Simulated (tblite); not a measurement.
# Al2H4SO4 ([(OH)2Al]2S): GFN2-xTB (ALPB aniline)

Aim: the vertical singlet–triplet gap of Al2H4SO4 ([(OH)2Al]2S) at GFN2-xTB (ALPB aniline), from 2 runs. Input form: a Python script.

The results are computed with tblite 0.8.0.

5 further runs of the same task are left out: 3 that didn't finish, 2 set aside as unsound or not needed.

**1. Starting point**

Al2H4SO4: 11 atoms, total charge 0, spin state singlet. Geometry: a GFN1-xTB relaxation, a rough one for these elements and not checked as a minimum.

Bond lengths: Al1–O2 1.700 Å, Al1–O3 1.700 Å, Al1–S4 2.251 Å, S4–Al5 2.093 Å, Al5–O6 1.674 Å, Al1–O7 2.023 Å, Al5–O7 1.784 Å, O2–H8 0.953 Å, O3–H9 0.953 Å, O6–H10 0.951 Å, O7–H11 0.959 Å. Some angles: O2–Al1–O3 108.6°, O2–Al1–S4 120.7°, O2–Al1–O7 107.4°, O3–Al1–S4 120.6°, O3–Al1–O7 107.4°, S4–Al1–O7 88.3°, Al1–S4–Al5 78.8°, S4–Al5–O6 139.7°, S4–Al5–O7 100.2°, O6–Al5–O7 120.1°.

**2. Energy and one-electron properties at GFN2-xTB (ALPB aniline)**

File script.py:

```python
# GFN2-xTB single point with population analysis
import json
import numpy as np
from tblite.interface import Calculator

symbols = ["Al", "O", "O", "S", "Al", "O", "O", "H", "H", "H", "H"]
numbers = np.array([13, 8, 8, 16, 13, 8, 8, 1, 1, 1, 1])
positions = np.array([
    [0.396430, -1.115850, 0.436670],
    [0.756690, -1.246280, 2.093340],
    [1.597360, -1.934450, -0.445830],
    [-1.738500, -1.097740, -0.275910],
    [-1.175430, 0.886800, -0.630270],
    [-1.820630, 2.307980, -1.235760],
    [0.512040, 0.843250, -0.054420],
    [0.343300, -1.099020, 2.939640],
    [1.803380, -2.179110, -1.343720],
    [-1.941510, 3.207310, -1.521080],
    [1.266880, 1.427110, 0.037360],
]) / 0.5291772  # angstrom to bohr

tb = Calculator("GFN2-xTB", numbers, positions, charge=0, uhf=0)
tb.set("verbosity", 0)
tb.add("spin-polarization", 1.0)
tb.add("alpb-solvation", "aniline")
tb.add("bond-orders")
tb.add("molecular-multipoles")
res = tb.singlepoint()

thr = 0.2
print(f"total energy: {res.get('energy'):.8f} Eh")
eps = np.atleast_2d(res.get("orbital-energies")) * 27.211386
occ = np.atleast_2d(res.get("orbital-occupations"))
filled = occ.sum(axis=0) if eps.shape[0] == 1 else occ[0]
homo = np.nonzero(filled > 0.5)[0].max()
print("  MO   occupation   energy/eV")
for i in range(max(0, homo - 4), min(eps.shape[1], homo + 5)):
    print(f"{i + 1:4d} {filled[i]:10.4f} {eps[0, i]:12.4f}")
mu = res.get("dipole") * 2.541746
print(f"Dipole moment: {np.linalg.norm(mu):.4f} D, components " + " ".join(f"{c:.4f}" for c in mu))
q = res.get("charges")
print("atom     charge    atomic energy/Eh")
for i, (s, e) in enumerate(zip(symbols, res.get("energies"))):
    print(f"{s:<2}{i + 1:<3} {q[i]:9.4f} {e:14.6f}")
bo = res.get("bond-orders")
bo = bo[..., 0] if bo.ndim == 3 else bo
print("Wiberg-Mayer bond orders above {}:".format(thr))
for i in range(len(symbols)):
    for k in range(i):
        if bo[i, k] > thr:
            print(f"  {symbols[k]}{k + 1}-{symbols[i]}{i + 1}  {bo[i, k]:.3f}")
print("traceless quadrupole (xx xy yy xz yz zz, e bohr^2):", np.round(res.get("quadrupole"), 4))
out = {k: np.asarray(res.get(k)).tolist() for k in ("energy", "gradient", "charges", "dipole", "orbital-energies", "orbital-occupations", "bond-orders", "energies", "quadrupole")}
out.update(symbols=symbols, positions=(positions * 0.529177210903).tolist())
json.dump(out, open("results.json", "w"))
```

On the command line:

```sh
python script.py
```

Output:

```text
total energy: -24.05371445 Eh
  MO   occupation   energy/eV
  16     1.0000     -11.8422
  17     1.0000     -11.7045
  18     1.0000     -11.4685
  19     1.0000     -10.8472
  20     1.0000     -10.4361
  21     0.0000      -7.1825
  22     0.0000      -3.8342
  23     0.0000      -3.5717
  24     0.0000      -2.7193
Dipole moment: 6.2104 D, components 0.9648 5.9903 -1.3245
atom     charge    atomic energy/Eh
Al1      0.4535      -1.274599
O 2     -0.5420      -4.153288
O 3     -0.5422      -4.153391
S 4     -0.2662      -3.366550
Al5      0.4653      -1.190318
O 6     -0.5221      -4.152505
O 7     -0.4170      -4.112270
H 8      0.3274      -0.421477
H 9      0.3275      -0.421424
H 10     0.3570      -0.406647
H 11     0.3587      -0.401244
Wiberg-Mayer bond orders above 0.2:
  Al1-O2  1.218
  Al1-S4  0.512
  O3-S4  0.943
  O2-Al5  0.856
  S4-O6  0.825
traceless quadrupole (xx xy yy xz yz zz, e bohr^2): [ -9.3857  -2.5353   2.887  -11.7069   1.261    6.4987]
```

Wall time 0.14 s (1 thread of Arm Neoverse V2, shared host).

Atomic charges (e):

```
atom  Mulliken
 Al1    +0.454
  O2    -0.542
  O3    -0.542
  S4    -0.266
 Al5    +0.465
  O6    -0.522
  O7    -0.417
  H8    +0.327
  H9    +0.327
 H10    +0.357
 H11    +0.359
```

**3. The triplet**

File calc.py:

```python
import json
import numpy as np
from tblite.interface import Calculator
from tblite.interface import symbols_to_numbers

geometry = """
Al     0.396430    -1.115850     0.436670
O      0.756690    -1.246280     2.093340
O      1.597360    -1.934450    -0.445830
S     -1.738500    -1.097740    -0.275910
Al    -1.175430     0.886800    -0.630270
O     -1.820630     2.307980    -1.235760
O      0.512040     0.843250    -0.054420
H      0.343300    -1.099020     2.939640
H      1.803380    -2.179110    -1.343720
H     -1.941510     3.207310    -1.521080
H      1.266880     1.427110     0.037360
"""
lines = [l.split() for l in geometry.strip().splitlines()]
symbols = [l[0] for l in lines]
numbers = np.array(symbols_to_numbers(symbols))
positions = np.array([l[1:4] for l in lines], float) / 0.529177210903

calculator = Calculator("GFN2-xTB", numbers, positions, charge=0, uhf=2)
calculator.set("verbosity", 0)
calculator.add("spin-polarization", 1.0)
calculator.add("alpb-solvation", "aniline")
calculator.add("bond-orders")
calculator.add("molecular-multipoles")
res = calculator.singlepoint()

thr = 0.3
print(f"E(total): {res.get('energy') * 27.211386:.8f} eV")
eps = np.atleast_2d(res.get("orbital-energies")) * 27.211386
occ = np.atleast_2d(res.get("orbital-occupations"))
filled = occ.sum(axis=0) if eps.shape[0] == 1 else occ[0]
homo = np.nonzero(filled > 0.5)[0].max()
print("  MO   occupation   energy/eV")
for i in range(max(0, homo - 4), min(eps.shape[1], homo + 5)):
    print(f"{i + 1:4d} {filled[i]:10.4f} {eps[0, i]:12.4f}")
mu = res.get("dipole") * 2.541746
print(f"Dipole moment: {np.linalg.norm(mu):.4f} D, components " + " ".join(f"{c:.4f}" for c in mu))
q = res.get("charges")
print("atom     charge    atomic energy/Eh")
for i, (s, e) in enumerate(zip(symbols, res.get("energies"))):
    print(f"{s:<2}{i + 1:<3} {q[i]:9.4f} {e:14.6f}")
bo = res.get("bond-orders")
bo = bo[..., 0] if bo.ndim == 3 else bo
print("Wiberg-Mayer bond orders above {}:".format(thr))
for i in range(len(symbols)):
    for k in range(i):
        if bo[i, k] > thr:
            print(f"  {symbols[k]}{k + 1}-{symbols[i]}{i + 1}  {bo[i, k]:.3f}")
print("traceless quadrupole (xx xy yy xz yz zz, e bohr^2):", np.round(res.get("quadrupole"), 4))
out = {k: np.asarray(res.get(k)).tolist() for k in ("energy", "gradient", "charges", "dipole", "orbital-energies", "orbital-occupations", "bond-orders", "energies", "quadrupole")}
out.update(symbols=symbols, positions=(positions * 0.529177210903).tolist())
json.dump(out, open("results.json", "w"))
```

On the command line:

```sh
python calc.py
```

Output:

```text
E(total): -650.84111275 eV
  MO   occupation   energy/eV
  17     1.0000     -11.9460
  18     1.0000     -11.8642
  19     1.0000     -11.7549
  20     1.0000     -11.7271
  21     1.0000      -7.1089
  22     0.0000      -4.4455
  23     0.0000      -3.9351
  24     0.0000      -3.0553
  25     0.0000      -2.6149
Dipole moment: 1.3592 D, components 0.7475 1.1329 -0.0726
atom     charge    atomic energy/Eh
Al1      0.4552      -1.272740
O 2     -0.5237      -4.148116
O 3     -0.5241      -4.148223
S 4     -0.0307      -3.252078
Al5      0.3371      -1.120074
O 6     -0.5870      -4.178140
O 7     -0.4325      -4.119819
H 8      0.3399      -0.414794
H 9      0.3402      -0.414693
H 10     0.2871      -0.437815
H 11     0.3385      -0.411477
Wiberg-Mayer bond orders above 0.3:
  Al1-O2  1.220
  Al1-S4  0.593
  O3-S4  0.855
  O2-Al5  0.847
  S4-O6  0.832
traceless quadrupole (xx xy yy xz yz zz, e bohr^2): [ -5.4299  10.6378   0.9713 -13.3808   7.5138   4.4586]
```

Run time: 0.14 s. Hardware: 1 thread of Arm Neoverse V2, shared host.

Atomic charges (e):

```
atom  Mulliken
 Al1    +0.455
  O2    -0.524
  O3    -0.524
  S4    -0.031
 Al5    +0.337
  O6    -0.587
  O7    -0.433
  H8    +0.340
  H9    +0.340
 H10    +0.287
 H11    +0.338
```

**4. What came out**

At GFN2-xTB (ALPB aniline):

| quantity | value |
| --- | --- |
| singlet: total energy | -24.05371 Eh |
| singlet: dipole moment | 6.21 D |
| singlet: HOMO energy | -10.44 eV |
| singlet: LUMO energy | -7.18 eV |
| singlet: HOMO–LUMO gap | 3.25 eV |
| singlet: largest force on an atom | 2.322 eV/Å |
| triplet: total energy | -23.91797 Eh |
| triplet: dipole moment | 1.36 D |
| triplet: HOMO energy (as the program lists it) | -7.11 eV |
| triplet: LUMO energy (as the program lists it) | -4.45 eV |
| triplet: largest force on an atom | 4.710 eV/Å |
| vertical energy of the triplet above the singlet | 3.694 eV |

**Reading.** At this shape the triplet lies 3.69 eV (356 kJ/mol) above the singlet. The largest force (singlet) is 2.32 eV/Å: the shape isn't a stationary point for this species at this level. Mulliken charges (triplet) run from -0.59 on O6 to +0.46 on Al1.
